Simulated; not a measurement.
# Ta3SiC2: one candidate of a structure search

Aim: relax a trial structure of Ta3SiC2 and see where it ends.

Program: an electronic-structure code. Level of theory: DFT PBE, scalar-relativistic, plane waves, PAW. These are calculated values, not measurements.

**1. The starting structure**

Symmetry: P4/mmm, No. 123, tetragonal system. The conventional cell has a = 3.964 Å, b = 3.964 Å, c = 7.092 Å, α = 90.00°, β = 90.00°, γ = 90.00°. Ta (site symmetry 4mm) is surrounded by 1 Si at 1.77 Å and 1 Ta at 1.77 Å. Around Ta (site symmetry 4/mmm) lie 2 Ta at 1.77 Å. Si (site symmetry 4/mmm) is surrounded by 2 Ta at 1.77 Å. Around C (site symmetry 4mm) lie 1 C at 1.79 Å.

As a file:

```xyz
6
Lattice="3.9644 0.0000 0.0000 0.0000 3.9644 0.0000 0.0000 0.0000 7.0921" Properties=species:S:1:pos:R:3 pbc="T T T"
Ta    0.0000    0.0000    5.3203
Ta    0.0000    0.0000    1.7717
Ta    0.0000    0.0000    3.5460
Si    0.0000    0.0000    0.0000
C     1.9822    1.9822    0.8944
C     1.9822    1.9822    6.1976
```

Recipe of the guess: random cell by space group and Wyckoff sites (P4/mmm, No. 123). Lengths come from tabulated atomic sizes and are only a guess.

**2. The guess as it stands, on a coarse mesh**

File input.yaml:

```yaml
crystal:
  lattice:
    - [3.96440176, 0.0, 0.0]
    - [0.0, 3.96440176, 0.0]
    - [0.0, 0.0, 7.09205784]
  atoms:
    - { symbol: Ta, position: [0.0, 0.0, 0.75018122] }
    - { symbol: Ta, position: [0.0, 0.0, 0.24981878] }
    - { symbol: Ta, position: [0.0, 0.0, 0.5] }
    - { symbol: Si, position: [0.0, 0.0, 0.0] }
    - { symbol: C, position: [0.5, 0.5, 0.12611918] }
    - { symbol: C, position: [0.5, 0.5, 0.87388082] }
basis:
  ecutwfc: 420
kpoints:
  mp_grid: { grid: [4, 4, 4] }
hamiltonian:
  xc: pbe
scf:
  occupations: { method: gaussian, width: 0.1 }
  lower_state_search: "off"
output:
  forces: true
  stress: true
  eigenvalues: true
```

Run with:

```
$ dft run input.yaml --threads 1 --pin off --max-ram 2560MiB --backend cpu --events-out ev --progress --plain --runs-dir out
```

Output (excerpt; [...] marks lines left out):

```text
Warning: RAYON_NUM_THREADS=1 ignored (pool sized by the plan → 1); use --threads N
[...]
Pseudopotentials: kind: paw
Pseudopotential: Ta, paw, valence charge 13, recommended cutoff 420 eV (normal), Ta.paw
Pseudopotential: Si, paw, valence charge 4, recommended cutoff 420 eV (normal), Si.paw
Pseudopotential: C, paw, valence charge 4, recommended cutoff 420 eV (normal), C.paw
Functional definition: PBE
[...]
Crystal: 6 atoms, lattice volume = 111.462 Å³
Basis set: ecut = 420 eV, 2183 PW (Γ), exchange–correlation on 54×54×96 points (8 copies of the dense FFT grid, shifted against one another)
Bands: 32, of which v1, the nominal top of the filled ones, is band 26 counted from 1 (25 counted from 0)
Symmetry: 16 space group operations
[...]
SCF converged after 9 iterations
Free energy (F): -30889.750475 eV
[...]
E sigma→0 (E₀):  -30889.738420 eV
Entropy (-TS):   -0.024108 eV (-4.018 meV/atom)
Fermi energy:    10.175364 eV
[...]
--- Forces (eV/Å), atoms counted from 1 ---
  atom   1  Ta     0.00000000     0.00000000    16.61668368
  atom   2  Ta     0.00000000     0.00000000   -16.61668368
  atom   3  Ta    -0.00000000     0.00000000     0.00000000
  atom   4  Si    -0.00000000    -0.00000000     0.00000000
  atom   5  C      0.00000000     0.00000000    -2.61346774
  atom   6  C      0.00000000     0.00000000     2.61346774
[...]
--- Stress (GPa, compression-positive) ---
      -25.200234       0.000000       0.000000
        0.000000     -25.200234       0.000000
        0.000000       0.000000     319.665475
  P = ⅓ Tr σ = 89.7550 GPa (897.550 kbar)
--- Band table (eV; the first three rows and the last of 18) ---
[...]
```

Run time: 3.8 s. Hardware: 1 thread of Arm Neoverse V2, shared host; peak memory 0.36 GiB.

Read-out: pressure 89.8 GPa, largest force 16.62 eV/Å, gap on this mesh none (metal). A guess like this is first relaxed loosely on the coarse mesh.

**3. A loose first relaxation**

Changes to input.yaml since step 2:

```diff
@@ -25 +25,6 @@
   eigenvalues: true
+relax:
+  adjacent_minimum: "off"
+  f_tol: 0.04
+  max_steps: 70
+  cell: { stress_tol: 0.4 }
```

Run with:

```
$ dft run input.yaml --threads 1 --pin off --max-ram 2560MiB --backend cpu --events-out ev --progress --plain --runs-dir out
```

Output:

```text
Warning: RAYON_NUM_THREADS=1 ignored (pool sized by the plan → 1); use --threads N
Engine: dft, aarch64-unknown-linux-gnu
[... 5 set-up lines as earlier in the session ...]
  parameter kappa = 0.804
  parameter beta = 0.06672455060314922
  exchange = pbe_x(kappa = kappa, mu = beta*pi^2/3)
  correlation = pbe_c(beta = beta)
Crystal: 6 atoms, lattice volume = 111.462 Å³
Basis set: ecut = 420 eV, 2183 PW (Γ), exchange–correlation on 54×54×96 points (8 copies of the dense FFT grid, shifted against one another)
Bands: 32, of which v1, the nominal top of the filled ones, is band 26 counted from 1 (25 counted from 0)
[... 1 set-up line as earlier in the session ...]
Space group: P4/mmm (ITA 123), of the structure as read, at distance tolerance 4.8e-5 Å
k-points: 18 of 64
Non-local potential: Ta, projectors of the file, l = 0: 3, l = 1: 2, l = 2: 2, l = 3: 1
Non-local potential: Si, projectors of the file, l = 0: 2, l = 1: 2, l = 2: 2
Non-local potential: C, projectors of the file, l = 0: 2, l = 1: 2, l = 2: 1
PAW form: soft (Blöchl's): semilocal exchange-correlation on the pseudo side does not see the compensation charge
PAW one-centre angular grid: Ta, 590 points (default); XC on 64 Gauss nodes
PAW one-centre angular grid: Si, 110 points (default); XC on 64 Gauss nodes
PAW one-centre angular grid: C, 110 points (default); XC on 64 Gauss nodes
Initial density: superposition of atomic densities (neutral atoms: chi_scale 0, normalization atom), corrected by the library's trained network
Initial wavefunctions: pseudopotential atomic-orbital guess
Functional: x = pbe(κ = 0.804, μ = 0.2195149727645171), c = pbe(β = 0.06672455060314922)
SCF iter   1: F=—  HF=-30890.050861 eV  |F-HF|=—  |Δ(HF+E_count)|=         —  Δρ=3.77e-2  dr2=1.98e0  ethr=1.77e-3  ⟨swp⟩=5.6  Hψ=2594  notcnv=0
preconditioner: auto → Kerker (q_TF=auto, 2.395 Å⁻¹)  [metal: Δε(μ)=0.009 eV  Ē_g=5.556 eV  σ=0.100 eV  W_gap=0.05  n_scr=28 (ndim 8)  ℏωp=18.3 eV  f_vac=0.000  D(μ)=5.01/eV (n_scr^D=38)]
SCF iter   2: F=—  HF=-30889.825407 eV  |F-HF|=—  |Δ(HF+E_count)|=   2.25e-1  Δρ=2.06e-2  dr2=5.45e-1  ethr=1.77e-3  ⟨swp⟩=1.9  Hψ=816  notcnv=0  defer=11
SCF iter   3: F=—  HF=-30889.748720 eV  |F-HF|=—  |Δ(HF+E_count)|=   7.67e-2  Δρ=2.42e-3  dr2=1.06e-2  ethr=1.07e-3  ⟨swp⟩=2.4  Hψ=864  notcnv=0  defer=21
SCF iter   4: F=—  HF=-30889.750134 eV  |F-HF|=—  |Δ(HF+E_count)|=   1.41e-3  Δρ=7.91e-4  dr2=1.17e-3  ethr=2.08e-5  ⟨swp⟩=2.4  Hψ=964  notcnv=0  defer=19
SCF iter   5: F=—  HF=-30889.750592 eV  |F-HF|=—  |Δ(HF+E_count)|=   4.58e-4  Δρ=2.49e-4  dr2=2.31e-4  ethr=2.29e-6  ⟨swp⟩=2.1  Hψ=745  notcnv=0  defer=19
SCF iter   6: F=—  HF=-30889.750668 eV  |F-HF|=—  |Δ(HF+E_count)|=   7.64e-5  Δρ=9.36e-5  dr2=2.04e-5  ethr=4.52e-7  ⟨swp⟩=2.0  Hψ=755  notcnv=0  defer=19
SCF iter   7: F=—  HF=-30889.750474 eV  |F-HF|=—  |Δ(HF+E_count)|=   1.95e-4  Δρ=3.03e-5  dr2=2.02e-6  ethr=4.01e-8  ⟨swp⟩=2.0  Hψ=791  notcnv=0  defer=19
SCF iter   8: F=—  HF=-30889.750474 eV  |F-HF|=—  |Δ(HF+E_count)|=   7.40e-7  Δρ=8.90e-6  dr2=1.11e-7  ethr=3.96e-9  ⟨swp⟩=2.0  Hψ=774  notcnv=0  defer=19
SCF iter   9: F=-30889.750475 eV  HF=-30889.750475 eV  |F-HF|=3.83e-9  |Δ(HF+E_count)|=   8.57e-8  Δρ=2.21e-6  dr2=7.46e-9  ethr=1.96e-10  ⟨swp⟩=10.5  Hψ=2329  notcnv=0
SCF 1 converged in 9 iterations: F = -30889.750475 eV  dr2 = 7.46e-9
relax step   1: F+E_penalty+E_count = -30889.75047452 eV  Δ(F+E_penalty+E_count) = +0.000e0 eV  max|allowed force component| = 1.662e1 eV/Å  Δτ_max = 0.0000 Å  P = +89.755 GPa  Ω = 111.462 Å³  (9 SCF iters, dr2 threshold 1.00e-7 eV, accepted)
[... from here on, the SCF cycles and remarks between the steps are left out ...]
relax step   2: F+E_penalty+E_count = -30899.77144795 eV  Δ(F+E_penalty+E_count) = -1.002e1 eV  max|allowed force component| = 2.280e0 eV/Å  Δτ_max = 0.0636 Å  P = +50.685 GPa  Ω = 115.926 Å³  energy of the carried Pulay correction = -4.124e-3 eV  (9 SCF iters, dr2 threshold 6.00e-7 eV, accepted)
relax step   3: F+E_penalty+E_count = -30906.54603585 eV  Δ(F+E_penalty+E_count) = -6.775e0 eV  max|allowed force component| = 1.956e0 eV/Å  Δτ_max = 0.0293 Å  P = +32.352 GPa  Ω = 118.243 Å³  energy of the carried Pulay correction = -6.201e-3 eV  (8 SCF iters, dr2 threshold 6.00e-7 eV, accepted)
relax step   4: F+E_penalty+E_count = -30911.68877689 eV  Δ(F+E_penalty+E_count) = -5.143e0 eV  max|allowed force component| = 1.684e0 eV/Å  Δτ_max = 0.0317 Å  P = +15.644 GPa  Ω = 118.996 Å³  energy of the carried Pulay correction = -6.867e-3 eV  (7 SCF iters, dr2 threshold 6.00e-7 eV, accepted)
relax step   5: F+E_penalty+E_count = -30916.18755946 eV  Δ(F+E_penalty+E_count) = -4.499e0 eV  max|allowed force component| = 1.163e0 eV/Å  Δτ_max = 0.0450 Å  P = +2.796 GPa  Ω = 115.583 Å³  energy of the carried Pulay correction = -3.813e-3 eV  (7 SCF iters, dr2 threshold 6.00e-7 eV, accepted)
relax step   6: F+E_penalty+E_count = -30920.12625549 eV  Δ(F+E_penalty+E_count) = -3.939e0 eV  max|allowed force component| = 4.652e-1 eV/Å  Δτ_max = 0.0408 Å  P = -4.843 GPa  Ω = 107.531 Å³  energy of the carried Pulay correction = +3.771e-3 eV  (7 SCF iters, dr2 threshold 6.00e-7 eV, accepted)
relax step   7: F+E_penalty+E_count = -30923.09987708 eV  Δ(F+E_penalty+E_count) = -2.974e0 eV  max|allowed force component| = 7.461e-1 eV/Å  Δτ_max = 0.0203 Å  P = -6.482 GPa  Ω = 98.186 Å³  energy of the carried Pulay correction = +1.330e-2 eV  (6 SCF iters, dr2 threshold 6.00e-7 eV, accepted)
relax step   8: F+E_penalty+E_count = -30925.31918671 eV  Δ(F+E_penalty+E_count) = -2.219e0 eV  max|allowed force component| = 1.111e0 eV/Å  Δτ_max = 0.0155 Å  P = -2.358 GPa  Ω = 89.038 Å³  energy of the carried Pulay correction = +2.350e-2 eV  (7 SCF iters, dr2 threshold 6.00e-7 eV, accepted)
relax step   9: F+E_penalty+E_count = -30926.82680675 eV  Δ(F+E_penalty+E_count) = -1.508e0 eV  max|allowed force component| = 1.361e0 eV/Å  Δτ_max = 0.0299 Å  P = +8.083 GPa  Ω = 80.585 Å³  energy of the carried Pulay correction = +3.379e-2 eV  (7 SCF iters, dr2 threshold 6.00e-7 eV, accepted)
relax step  10: F+E_penalty+E_count = -30927.37036218 eV  Δ(F+E_penalty+E_count) = -5.436e-1 eV  max|allowed force component| = 2.413e0 eV/Å  Δτ_max = 0.0976 Å  P = +16.785 GPa  Ω = 77.394 Å³  energy of the carried Pulay correction = +3.791e-2 eV  (8 SCF iters, dr2 threshold 6.00e-7 eV, accepted)
relax step  11: F+E_penalty+E_count = -30928.35925824 eV  Δ(F+E_penalty+E_count) = -9.889e-1 eV  max|allowed force component| = 1.282e0 eV/Å  Δτ_max = 0.1946 Å  P = +15.237 GPa  Ω = 79.743 Å³  energy of the carried Pulay correction = +3.486e-2 eV  (10 SCF iters, dr2 threshold 6.00e-7 eV, accepted)
relax step  12: F+E_penalty+E_count = -30928.67863315 eV  Δ(F+E_penalty+E_count) = -3.194e-1 eV  max|allowed force component| = 1.588e0 eV/Å  Δτ_max = 0.0837 Å  P = -4.669 GPa  Ω = 86.518 Å³  energy of the carried Pulay correction = +2.648e-2 eV  (8 SCF iters, dr2 threshold 6.00e-7 eV, accepted)
relax step  13: F+E_penalty+E_count = -30928.93156463 eV  Δ(F+E_penalty+E_count) = -2.529e-1 eV  max|allowed force component| = 5.058e-1 eV/Å  Δτ_max = 0.0573 Å  P = -1.794 GPa  Ω = 87.636 Å³  energy of the carried Pulay correction = +2.515e-2 eV  (6 SCF iters, dr2 threshold 6.00e-7 eV, accepted)
relax step  14: F+E_penalty+E_count = -30929.02582592 eV  Δ(F+E_penalty+E_count) = -9.426e-2 eV  max|allowed force component| = 2.871e-1 eV/Å  Δτ_max = 0.0970 Å  P = +0.327 GPa  Ω = 88.846 Å³  energy of the carried Pulay correction = +2.372e-2 eV  (7 SCF iters, dr2 threshold 6.00e-7 eV, accepted)
relax step  15: F+E_penalty+E_count = -30929.16371653 eV  Δ(F+E_penalty+E_count) = -1.379e-1 eV  max|allowed force component| = 2.511e-1 eV/Å  Δτ_max = 0.1951 Å  P = +0.539 GPa  Ω = 92.666 Å³  energy of the carried Pulay correction = +1.935e-2 eV  (7 SCF iters, dr2 threshold 6.00e-7 eV, accepted)
relax step  16: F+E_penalty+E_count = -30929.32801508 eV  Δ(F+E_penalty+E_count) = -1.643e-1 eV  max|allowed force component| = 3.270e-1 eV/Å  Δτ_max = 0.1941 Å  P = -3.307 GPa  Ω = 96.473 Å³  energy of the carried Pulay correction = +1.514e-2 eV  (8 SCF iters, dr2 threshold 6.00e-7 eV, accepted)
relax step  17: F+E_penalty+E_count = -30929.41103307 eV  Δ(F+E_penalty+E_count) = -8.302e-2 eV  max|allowed force component| = 4.687e-1 eV/Å  Δτ_max = 0.1936 Å  P = -5.684 GPa  Ω = 97.765 Å³  energy of the carried Pulay correction = +1.375e-2 eV  (8 SCF iters, dr2 threshold 6.00e-7 eV, accepted)
relax step  18: F+E_penalty+E_count = -30929.50954868 eV  Δ(F+E_penalty+E_count) = -9.852e-2 eV  max|allowed force component| = 7.958e-1 eV/Å  Δτ_max = 0.1338 Å  P = -1.445 GPa  Ω = 94.530 Å³  energy of the carried Pulay correction = +1.727e-2 eV  (7 SCF iters, dr2 threshold 6.00e-7 eV, accepted)
relax step  19: F+E_penalty+E_count = -30929.63160597 eV  Δ(F+E_penalty+E_count) = -1.221e-1 eV  max|allowed force component| = 2.645e-1 eV/Å  Δτ_max = 0.0877 Å  P = -2.437 GPa  Ω = 92.779 Å³  energy of the carried Pulay correction = +1.922e-2 eV  (9 SCF iters, dr2 threshold 6.00e-7 eV, accepted)
relax step  20: F+E_penalty+E_count = -30929.96037811 eV  Δ(F+E_penalty+E_count) = -3.288e-1 eV  max|allowed force component| = 1.011e0 eV/Å  Δτ_max = 0.1943 Å  P = -5.119 GPa  Ω = 88.606 Å³  energy of the carried Pulay correction = +2.400e-2 eV  (11 SCF iters, dr2 threshold 6.00e-7 eV, accepted)
relax step  21: F+E_penalty+E_count = -30930.51317650 eV  Δ(F+E_penalty+E_count) = -5.528e-1 eV  max|allowed force component| = 1.291e0 eV/Å  Δτ_max = 0.1974 Å  P = -4.772 GPa  Ω = 84.700 Å³  energy of the carried Pulay correction = +2.867e-2 eV  (8 SCF iters, dr2 threshold 6.00e-7 eV, accepted)
relax step  22: F+E_penalty+E_count = -30930.30212807 eV  Δ(F+E_penalty+E_count) = +2.110e-1 eV  max|allowed force component| = 1.594e0 eV/Å  Δτ_max = 0.1930 Å  P = +11.336 GPa  Ω = 79.263 Å³  energy of the carried Pulay correction = +3.548e-2 eV  (7 SCF iters, dr2 threshold 6.00e-7 eV, rejected (line search))
relax step  23: F+E_penalty+E_count = -30930.36987423 eV  Δ(F+E_penalty+E_count) = +1.433e-1 eV  max|allowed force component| = 2.127e0 eV/Å  Δτ_max = 0.0936 Å  P = +4.959 GPa  Ω = 83.021 Å³  energy of the carried Pulay correction = +3.073e-2 eV  (9 SCF iters, rejected (line search))
relax step  24: F+E_penalty+E_count = -30930.66866382 eV  Δ(F+E_penalty+E_count) = -1.555e-1 eV  max|allowed force component| = 3.374e-1 eV/Å  Δτ_max = 0.0455 Å  P = -2.320 GPa  Ω = 83.625 Å³  energy of the carried Pulay correction = +2.999e-2 eV  (10 SCF iters, accepted)
relax step  25: F+E_penalty+E_count = -30930.42429924 eV  Δ(F+E_penalty+E_count) = +2.444e-1 eV  max|allowed force component| = 9.505e-1 eV/Å  Δτ_max = 0.0948 Å  P = +9.165 GPa  Ω = 78.141 Å³  energy of the carried Pulay correction = +3.694e-2 eV  (7 SCF iters, dr2 threshold 6.00e-7 eV, rejected (line search))
relax step  26: F+E_penalty+E_count = -30930.69608592 eV  Δ(F+E_penalty+E_count) = -2.742e-2 eV  max|allowed force component| = 4.477e-2 eV/Å  Δτ_max = 0.0341 Å  P = -0.076 GPa  Ω = 82.481 Å³  energy of the carried Pulay correction = +3.140e-2 eV  (9 SCF iters, accepted)
relax step  27: F+E_penalty+E_count = -30930.69618562 eV  Δ(F+E_penalty+E_count) = -9.970e-5 eV  max|allowed force component| = 1.699e-2 eV/Å  Δτ_max = 0.0014 Å  P = +0.152 GPa  Ω = 82.459 Å³  energy of the carried Pulay correction = +3.143e-2 eV  (6 SCF iters, dr2 threshold 1.25e-7 eV, accepted)
relax step  28: F+E_penalty+E_count = -30931.16832985 eV  Δ(F+E_penalty+E_count) = -4.721e-1 eV  max|allowed force component| = 1.184e-2 eV/Å  Δτ_max = 0.0000 Å  P = +4.518 GPa  Ω = 82.459 Å³  stress off target by 1.30e1 GPa  SCF on the basis re-selected at this cell (its energy is not comparable with the rows above)  (8 SCF iters)
relax step  29: F+E_penalty+E_count = -30931.22530131 eV  Δ(F+E_penalty+E_count) = -5.697e-2 eV  max|allowed force component| = 2.572e-2 eV/Å  Δτ_max = 0.0042 Å  P = +1.620 GPa  Ω = 83.384 Å³  energy of the carried Pulay correction = -9.429e-4 eV  (6 SCF iters, dr2 threshold 6.00e-7 eV, accepted)
relax step  30: F+E_penalty+E_count = -30931.23455687 eV  Δ(F+E_penalty+E_count) = -9.256e-3 eV  max|allowed force component| = 1.390e-2 eV/Å  Δτ_max = 0.0065 Å  P = -0.205 GPa  Ω = 84.014 Å³  energy of the carried Pulay correction = -1.582e-3 eV  (6 SCF iters, dr2 threshold 6.00e-7 eV, accepted)
relax step  31: F+E_penalty+E_count = -30931.23478838 eV  Δ(F+E_penalty+E_count) = -2.315e-4 eV  max|allowed force component| = 1.234e-3 eV/Å  Δτ_max = 0.0010 Å  P = +0.006 GPa  Ω = 83.926 Å³  energy of the carried Pulay correction = -1.494e-3 eV  (6 SCF iters, dr2 threshold 5.92e-7 eV, accepted)
relax step  32: F+E_penalty+E_count = -30931.23658574 eV  Δ(F+E_penalty+E_count) = -1.797e-3 eV  max|allowed force component| = 1.667e-3 eV/Å  Δτ_max = 0.0000 Å  P = +0.033 GPa  Ω = 83.926 Å³  stress off target by 7.74e-2 GPa  SCF on the basis re-selected at this cell (its energy is not comparable with the rows above)  (6 SCF iters)
basis re-selected at this cell: Δ(F+E_penalty+E_count) = -1.797e-3 eV, ΔP = +0.027 GPa vs the last step (what re-selecting the basis moved, of the pressure what is left beyond the Pulay correction that the steps carried, after the strain that the cell walked since its last selection, with what the two solves' SCF thresholds leave and, on support functions, any second-order correction that the steps lacked; it is no measure of the basis error at this ecutwfc). This SCF's stress stands 7.74e-2 GPa from its target on what of the cell is left free (relax.cell.stress_tol is 4.00e-1 GPa) and its largest allowed force component is 1.67e-3 eV/Å (relax.f_tol is 4.00e-2 eV/Å): within both
SCF converged after 6 iterations
Free energy (F): -30931.236586 eV
Harris-Foulkes:  -30931.236586 eV  (|F-HF|=2.55e-11)
Internal energy: -30931.205773 eV  (E = F + TS)
E sigma→0 (E₀):  -30931.221179 eV
Entropy (-TS):   -0.030813 eV (-5.135 meV/atom)
Fermi energy:    15.838487 eV
--- Per-component energies (eV) ---
  E_band       = -348.046069
  E_kinetic    = 1316.600276
  E_local      = -3826.843269  (includes V_loc(G=0)·N_el)
  E_nonlocal   = 123.800480
  E_hartree    = 1585.940351
  E_xc         = -807.156685
  E_vxc        = -778.749050  (∫ρ·V_xc dr)
  E_paw        = -25900.815120  (= ΣΔE_a)
  E_vpaw       = -354.735792  (= ΣTr[D̂ρ^β])
  E_aug_tail   = 0.000522  (compensation charges beyond the density's cutoff)
  E_ewald      = -3422.732327
  E_smearing   = -0.030813  (= −TS)
  E_closure    = 0.000000  (closes the sum)
  Σ components = -30931.236586   (vs F -30931.236586, Δ=0.00e0)
--- Forces (eV/Å), atoms counted from 1 ---
  atom   1  Ta     0.00000000     0.00000000    -0.00166696
  atom   2  Ta     0.00000000     0.00000000     0.00166696
  atom   3  Ta     0.00000000     0.00000000     0.00000000
  atom   4  Si     0.00000000     0.00000000     0.00000000
  atom   5  C      0.00000000     0.00000000    -0.00076421
  atom   6  C      0.00000000     0.00000000     0.00076421
  max |Σ_I F_I| component: 3.08e-33 eV/Å
--- Stress (GPa, compression-positive) ---
        0.011035       0.000000       0.000000
        0.000000       0.011035       0.000000
        0.000000       0.000000       0.077429
  P = ⅓ Tr σ = 0.0332 GPa (0.332 kbar)
--- Band table (eV; the first three rows and the last of 18) ---
  k-point 0: bands = ["-52.5469", "-52.0066", "-52.0026", "-19.5082", "-18.7406", "-18.7406", "-18.7052", "-18.2750", "-18.1809", "-18.1809", "-18.1736", "-18.1736", "2.4735", "3.8143", "5.7892", "8.5763", "10.8595", "11.9827", "12.3394", "12.7945", "13.1507", "13.5726", "13.7440", "13.7440", "14.8855", "14.8855", "18.1771", "19.0103", "19.9467", "19.9467", "19.9529", "20.0098"]
[... 3 lines left out ...]
--- Relaxed structure (30 steps of the walk, 27 accepted, 2 SCFs on fresh bases) ---
  F+E_penalty+E_count = -30931.23658574 eV   max|allowed force component| = 1.667e-3 eV/Å   (the final SCF, on the basis selected at the relaxed cell)
  cell:  # Å, volume = 83.9256 Å³
    - [2.850568326311613, 6.504683045401737e-33, 0.0]
    - [3.966270149635206e-33, 2.850568326311613, 0.0]
    - [0.0, 0.0, 10.328365272079857]
  atoms:
    - { symbol: Ta, position: [-3.6066090259068087e-34, 8.778250127730198e-36, 0.7563697438191971] }
    - { symbol: Ta, position: [-3.1945753701900763e-34, -2.0546827988551394e-35, 0.24363025618080272] }
    - { symbol: Ta, position: [1.9120207909244315e-34, -5.893332559152223e-35, 0.4999999999999999] }
    - { symbol: Si, position: [9.20438789078496e-34, -3.7009197422484194e-35, 1.4268383739706457e-18] }
    - { symbol: C, position: [0.5, 0.5, 0.3557351516398535] }
    - { symbol: C, position: [0.5, 0.5, 0.6442648483601465] }
```

Wall time 2 min (1 thread of Arm Neoverse V2, shared host); peak memory 0.38 GiB.

Relaxation path:

```csv
step,energy from step 1 (eV/cell),largest force component (eV/Å),pressure (GPa),volume (Å³)
1,0.0000,16.6167,89.76,111.46
2,-10.0210,2.2803,50.69,115.93
3,-16.7956,1.9562,32.35,118.24
4,-21.9383,1.6836,15.64,119.00
5,-26.4371,1.1629,2.80,115.58
6,-30.3758,0.4652,-4.84,107.53
7,-33.3494,0.7461,-6.48,98.19
8,-35.5687,1.1105,-2.36,89.04
9,-37.0763,1.3611,8.08,80.59
10,-37.6199,2.4127,16.79,77.39
11,-38.6088,1.2824,15.24,79.74
12,-38.9282,1.5884,-4.67,86.52
13,-39.1811,0.5058,-1.79,87.64
14,-39.2754,0.2871,0.33,88.85
15,-39.4132,0.2511,0.54,92.67
16,-39.5775,0.3270,-3.31,96.47
17,-39.6606,0.4687,-5.68,97.77
18,-39.7591,0.7958,-1.45,94.53
19,-39.8811,0.2645,-2.44,92.78
20,-40.2099,1.0112,-5.12,88.61
21,-40.7627,1.2908,-4.77,84.70
22,-40.5517,1.5944,11.34,79.26
23,-40.6194,2.1272,4.96,83.02
24,-40.9182,0.3374,-2.32,83.62
25,-40.6738,0.9505,9.16,78.14
26,-40.9456,0.0448,-0.08,82.48
27,-40.9457,0.0170,0.15,82.46
28,-41.4179,0.0118,4.52,82.46
29,-41.4748,0.0257,1.62,83.38
30,-41.4841,0.0139,-0.21,84.01
31,-41.4843,0.0012,0.01,83.93
32,-41.4861,0.0017,0.03,83.93
```

Step 1 is the start. Steps 28, 32 each repeat the geometry before them on a plane-wave basis chosen anew, so the energy can jump there without any move. Steps 22, 23, 25 were tried and not accepted.

|  | before | after | change |
| --- | --- | --- | --- |
| a (Å) | 3.964 | 2.851 | -28.1 % |
| b (Å) | 3.964 | 2.851 | -28.1 % |
| c (Å) | 7.092 | 10.328 | +45.6 % |
| volume (Å³/atom) | 18.58 | 13.99 | -24.7 % |
| shortest distance (Å) | 1.772 | 2.325 | +31.2 % |
| space group (0.01 Å) | P4/mmm | P4/mmm | same |

Forces and stress were held to the start's 16 operations: a distortion of lower symmetry was not tested.

(Part 1 of 3 ends here.)
